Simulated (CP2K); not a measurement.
**AlSiH3F2 (SMILES [F][Al]([F])[SiH3]): AM1**

What is the energy change on altering one bond length of AlSiH3F2 at AM1? 

The results are computed with CP2K 2026.2.

2 further runs of the same task are left out: 2 that didn't finish.

## 1. The structure to begin with

The species is AlSiH3F2 (7 atoms), meant as a singlet with charge 0. SMILES: `[F][Al]([F])[SiH3]`. The coordinates come from a PBE0-D4/def2-TZVP relaxation.

Bond lengths: F1–Al2 1.643 Å, Al2–F3 1.644 Å, Al2–Si4 2.431 Å, Si4–H5 1.488 Å, Si4–H6 1.486 Å, Si4–H7 1.488 Å. Angles: F1–Al2–F3 117.0°, F1–Al2–Si4 122.2°, F3–Al2–Si4 120.8°, Al2–Si4–H5 109.6°, Al2–Si4–H6 111.0°, Al2–Si4–H7 109.7°, H5–Si4–H6 109.1°, H5–Si4–H7 108.4°, H6–Si4–H7 109.1°.

## 2. Energy and forces at AM1

Contents of mol.inp:

```
&GLOBAL
    PROJECT_NAME mol
    RUN_TYPE ENERGY_FORCE
    PRINT_LEVEL MEDIUM
&END

&FORCE_EVAL
    METHOD QS
    &DFT
        CHARGE 0
        MULTIPLICITY 1
        &QS
            METHOD AM1
            EPS_DEFAULT 1.0E-10
            &SE
                &COULOMB
                    CUTOFF [angstrom] 50
                    RC_RANGE [angstrom] 0
                &END
                &EXCHANGE
                    CUTOFF [angstrom] 50
                    RC_RANGE [angstrom] 0
                &END
            &END
        &END
        &POISSON
            PERIODIC NONE
            POISSON_SOLVER ANALYTIC
        &END
        &SCF
            SCF_GUESS ATOMIC
            EPS_SCF 1.0E-06
            MAX_SCF 80
            &DIAGONALIZATION
                ALGORITHM STANDARD
            &END
            &MIXING
                METHOD DIRECT_P_MIXING
                ALPHA 0.4
            &END
        &END
        ! extra output
        &PRINT
            &MOMENTS
                PERIODIC F
                REFERENCE COM
                MAX_MOMENT 1
            &END
            &MO ON
                ENERGIES T
                OCCUPATION_NUMBERS T
                NDIGITS 6
                &EACH
                    QS_SCF 0
                &END
                ADD_LAST NUMERIC
            &END
            &HIRSHFELD OFF
            &END
        &END
    &END
    ! atoms, cell and kinds
    &SUBSYS
        &CELL
            ABC [angstrom] 13 14.4 14.1
            PERIODIC NONE
        &END
        &COORD
            F      7.977850     6.786000     9.113000
            Al     7.483150     6.479100     7.576300
            F      7.780050     4.975200     6.983500
            Si     6.362050     8.152800     6.216000
            H      7.158750     8.413700     4.987000
            H      6.196650     9.424800     6.965900
            H      5.022150     7.650900     5.808700
        &END
    &END
    &PRINT
        &FORCES ON
        &END
    &END
&END
```

Launch:

```
OMP_NUM_THREADS=1 cp2k.psmp -i mol.inp -o mol.out
```

Output, shortened:

```text
CP2K| version string:                                       CP2K version 2026.2
[...]
 GLOBAL| Method name                                                        CP2K
[...]
 GLOBAL| Run type                                                   ENERGY_FORCE
[...]
                             - Atoms:                                          7
[...]
                             - Spherical basis functions:                     19
[...]
 Number of electrons:                                                         24
[...]
     1 P_Mix/Diag. 0.40E+00    0.0     0.76524714       -38.6374712957 -3.86E+01
[...]
    17 DIIS/Diag.  0.19E-06    0.0     0.00000048       -42.2052189009 -5.58E-12
  *** SCF run converged in    17 steps ***
  Core-core repulsion energy [eV]:                           1099.03486143699138
  Core Hamiltonian energy [eV]:                             -1912.40467997349288
  Two-electron integral energy [eV]:                         -670.18518745121003
  Electronic energy [eV]:                                   -2247.49727369909760
  Total energy [eV]:                                        -1148.46241226210645
  Atomic reference energy [eV]:                              1140.75661612757267
  Heat of formation [kcal/mol]:                              -177.69989442241052
[...]
 SE_DIPOLE| Moment [Debye]          0.61560445      -0.93347415       0.72998654
 SE_DIPOLE| Derivative [a.u.]       0.00000000       0.00000000       0.00000000
 ENERGY| Total FORCE_EVAL ( QS ) energy [hartree]            -42.205218900890650
 FORCES| Atomic forces [hartree/bohr]
 FORCES|   Atom     x               y               z               |f|
 FORCES|      1 -1.41183755E-02 -1.75313549E-02 -5.17087104E-02   5.63956352E-02
 FORCES|      2  2.05841003E-02 -3.13376293E-02  2.42896920E-02   4.46737208E-02
 FORCES|      3 -6.68194837E-03  4.90321234E-02  2.69918953E-02   5.63680759E-02
 FORCES|      4 -5.45304157E-03  7.64146092E-03 -7.11463721E-03   1.17790343E-02
 FORCES|      5 -3.14389977E-03 -2.20441522E-03  7.21623277E-03   8.17420134E-03
 FORCES|      6  1.45079272E-03 -7.15816319E-03 -2.84666810E-03   7.83885317E-03
 FORCES|      7  7.36237222E-03  1.55797824E-03  3.17219566E-03   8.16667902E-03
 FORCES| Sum     1.11022302E-16 -6.93889390E-16  4.71844785E-16
 FORCES| Total atomic force                                       8.46431296E-16
[...]
```

It took 0.47 s on 1 thread of Arm Neoverse N1, shared host; peak memory 0.14 GiB.

## 3. The distorted shape at the same level

Contents of calc.inp:

```
&GLOBAL
  PROJECT calc
  RUN_TYPE ENERGY_FORCE
  PRINT_LEVEL MEDIUM
&END GLOBAL
&FORCE_EVAL
  METHOD Quickstep
  &DFT
    &QS
      METHOD AM1
      EPS_DEFAULT 1.0E-10
      &SE
        &COULOMB
          CUTOFF [angstrom] 50
          RC_RANGE [angstrom] 0
        &END COULOMB
        &EXCHANGE
          CUTOFF [angstrom] 50
          RC_RANGE [angstrom] 0
        &END EXCHANGE
      &END SE
    &END QS
    # cluster boundary conditions
    &POISSON
      PERIODIC NONE
      POISSON_SOLVER ANALYTIC
    &END POISSON
    &SCF
      SCF_GUESS ATOMIC
      EPS_SCF 1.0E-06
      MAX_SCF 80
      &DIAGONALIZATION
        ALGORITHM STANDARD
      &END DIAGONALIZATION
      &MIXING
        METHOD DIRECT_P_MIXING
        ALPHA 0.4
      &END MIXING
    &END SCF
    # extra output
    &PRINT
      &MOMENTS
        PERIODIC F
        REFERENCE COM
        MAX_MOMENT 1
      &END MOMENTS
      &MO ON
        ENERGIES T
        OCCUPATION_NUMBERS T
        NDIGITS 6
        &EACH
          QS_SCF 0
        &END EACH
        ADD_LAST NUMERIC
      &END MO
      &HIRSHFELD OFF
      &END HIRSHFELD
    &END PRINT
  &END DFT
  # structure
  &SUBSYS
    &CELL
      ABC 12.8 14.3 14
      PERIODIC NONE
    &END CELL
    &COORD
      F      7.821800     6.819677     8.994992
      Al     7.327100     6.512777     7.458292
      F      7.624000     5.008877     6.865492
      Si     6.318100     8.019123     6.234008
      H      7.114800     8.280023     5.005009
      H      6.152700     9.291123     6.983908
      H      4.978200     7.517223     5.826709
    &END COORD
  &END SUBSYS
  &PRINT
    &FORCES ON
    &END FORCES
  &END PRINT
&END FORCE_EVAL
```

Launch:

```
OMP_NUM_THREADS=1 cp2k.psmp -i calc.inp > calc.out 2>&1
```

Output, shortened:

```text
CP2K| version string:                                       CP2K version 2026.2
[...]
 GLOBAL| Method name                                                        CP2K
[...]
 GLOBAL| Run type                                                   ENERGY_FORCE
[...]
                             - Atoms:                                          7
[...]
                             - Spherical basis functions:                     19
[...]
 Number of electrons:                                                         24
[...]
     1 P_Mix/Diag. 0.40E+00    0.0     0.77347163       -38.5977513358 -3.86E+01
[...]
    17 DIIS/Diag.  0.22E-06    0.0     0.00000094       -42.1924072207 -6.07E-12
  *** SCF run converged in    17 steps ***
  Core-core repulsion energy [eV]:                           1126.51429932118526
  Core Hamiltonian energy [eV]:                             -1913.58582840816234
  Two-electron integral energy [eV]:                         -722.08451925448662
  Electronic energy [eV]:                                   -2274.62808803540565
  Total energy [eV]:                                        -1148.11378871422062
  Atomic reference energy [eV]:                              1140.75661612757267
  Heat of formation [kcal/mol]:                              -169.66044378409711
[...]
 SE_DIPOLE| Moment [Debye]          0.62940020      -0.94107021       0.75968959
 SE_DIPOLE| Derivative [a.u.]       0.00000000       0.00000000       0.00000000
 ENERGY| Total FORCE_EVAL ( QS ) energy [hartree]            -42.192407220687159
 FORCES| Atomic forces [hartree/bohr]
 FORCES|   Atom     x               y               z               |f|
 FORCES|      1 -1.26425744E-02 -1.87659524E-02 -4.90527604E-02   5.40200793E-02
 FORCES|      2  4.13692925E-02 -6.24149640E-02  4.94585732E-02   8.97396042E-02
 FORCES|      3 -5.38390337E-03  4.60292507E-02  2.76074350E-02   5.39430144E-02
 FORCES|      4 -2.67876338E-02  3.98189801E-02 -3.26740499E-02   5.80579197E-02
 FORCES|      5 -3.27205656E-03 -1.24080020E-03  5.80227705E-03   6.77586587E-03
 FORCES|      6  6.73919993E-04 -5.52754229E-03 -3.35491108E-03   6.50102455E-03
 FORCES|      7  6.04295565E-03  2.10102816E-03  2.21343618E-03   6.76985465E-03
 FORCES| Sum     2.49800181E-16 -2.70616862E-16 -1.06165077E-15
 FORCES| Total atomic force                                       1.12371525E-15
[...]
```

It took 0.47 s on 1 thread of Arm Neoverse N1, shared host; peak memory 0.14 GiB.

## 4. Summary of results

At AM1:

```
                                                           quantity            value
                                          first shape: total energy     -42.20522 Eh
                                         first shape: dipole moment           1.34 D
                                           first shape: HOMO energy        -10.36 eV
             first shape: heat of formation at this unrelaxed shape  -177.7 kcal/mol
                              first shape: largest force on an atom       2.900 eV/Å
                                      distorted shape: total energy     -42.19241 Eh
                                     distorted shape: dipole moment           1.36 D
                                       distorted shape: HOMO energy        -10.69 eV
         distorted shape: heat of formation at this unrelaxed shape  -169.7 kcal/mol
                          distorted shape: largest force on an atom       4.615 eV/Å
energy change with the Al2–Si4 bond shortened from 2.431 to 2.188 Å         0.349 eV
```

In words: With the Al2–Si4 bond shortened from 2.431 to 2.188 Å the energy rises by 0.35 eV (8.0 kcal/mol). The first shape isn't relaxed at this level, so the change isn't measured from a minimum. The largest force (first shape) is 2.90 eV/Å: the shape isn't a stationary point for this species at this level.
